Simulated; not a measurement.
# EuMn2P2: the cost of one run

Program: an electronic-structure code. Level of theory: DFT PBE+U (U_eff = 6 eV on Eu 4f), scalar-relativistic, plane waves, PAW. These are calculated values, not measurements.

## 1. The starting structure

The structure is trigonal, space group P-3m1 (No. 164). Conventional cell: a = 4.143 Å, b = 4.143 Å, c = 7.034 Å, α = 90.00°, β = 90.00°, γ = 120.00°. Around Eu (site symmetry -3m) lie 6 P at 3.01 Å. Mn (site symmetry 3m) is surrounded by 4 P at 2.53 to 2.54 Å. P (site symmetry 3m) is surrounded by 4 Mn at 2.53 to 2.54 Å and 3 Eu at 3.01 Å.

As a file:

```xyz
5
Lattice="4.1430 0.0000 0.0000 -2.0715 3.5879 0.0000 0.0000 0.0000 7.0340" Properties=species:S:1:pos:R:3 pbc="T T T"
Eu    0.0000    0.0000    0.0000
Mn    0.0000    2.3920    4.3611
Mn    2.0715    1.1960    2.6729
P     0.0000    2.3920    1.8288
P     2.0715    1.1960    5.2052
```

Starting moments: Eu 7.00; Mn 3.50 μB.

## 2. First run, at the start cell

The input, input.yaml:

```yaml
crystal:
  lattice:
    - [4.143, 0.0, 0.0]
    - [-2.0715, 3.5879432479, 0.0]
    - [0.0, 0.0, 7.034]
  atoms:
    - { symbol: Eu, position: [0.0, 0.0, 0.0], spin: 7.0 }
    - { symbol: Mn, position: [0.3333333333, 0.6666666667, 0.62], spin: 3.5 }
    - { symbol: Mn, position: [0.6666666667, 0.3333333333, 0.38], spin: 3.5 }
    - { symbol: P, position: [0.3333333333, 0.6666666667, 0.26] }
    - { symbol: P, position: [0.6666666667, 0.3333333333, 0.74] }
basis:
  ecutwfc: 420
  ecutrho_ratio: 4
kpoints:
  mp_grid: { grid: [4, 4, 2] }
hamiltonian:
  xc: pbe
  hubbard: { sites: [{ species: Eu, l: f, u_eff: 6.0 }] }
  pseudopotentials: { kind: paw, frozen_core: stored }
scf:
  occupations: { method: gaussian, width: 0.05 }
output:
  forces: true
  stress: true
  eigenvalues: true
  populations: true
  hubbard: { sites: [{ species: Eu, l: f }] }
magnetization:
  spin_polarized: true
```

On the command line:

```bash
> dft run input.yaml --threads 2 --pin off --max-ram 5120MiB --backend cpu --events-out ev --progress --plain --runs-dir out
```

What time and memory should one allow on 2 threads of Intel Xeon at 2.50GHz (Skylake/Cascade Lake), shared host?

About 37 s, with a peak of 0.5 GiB.
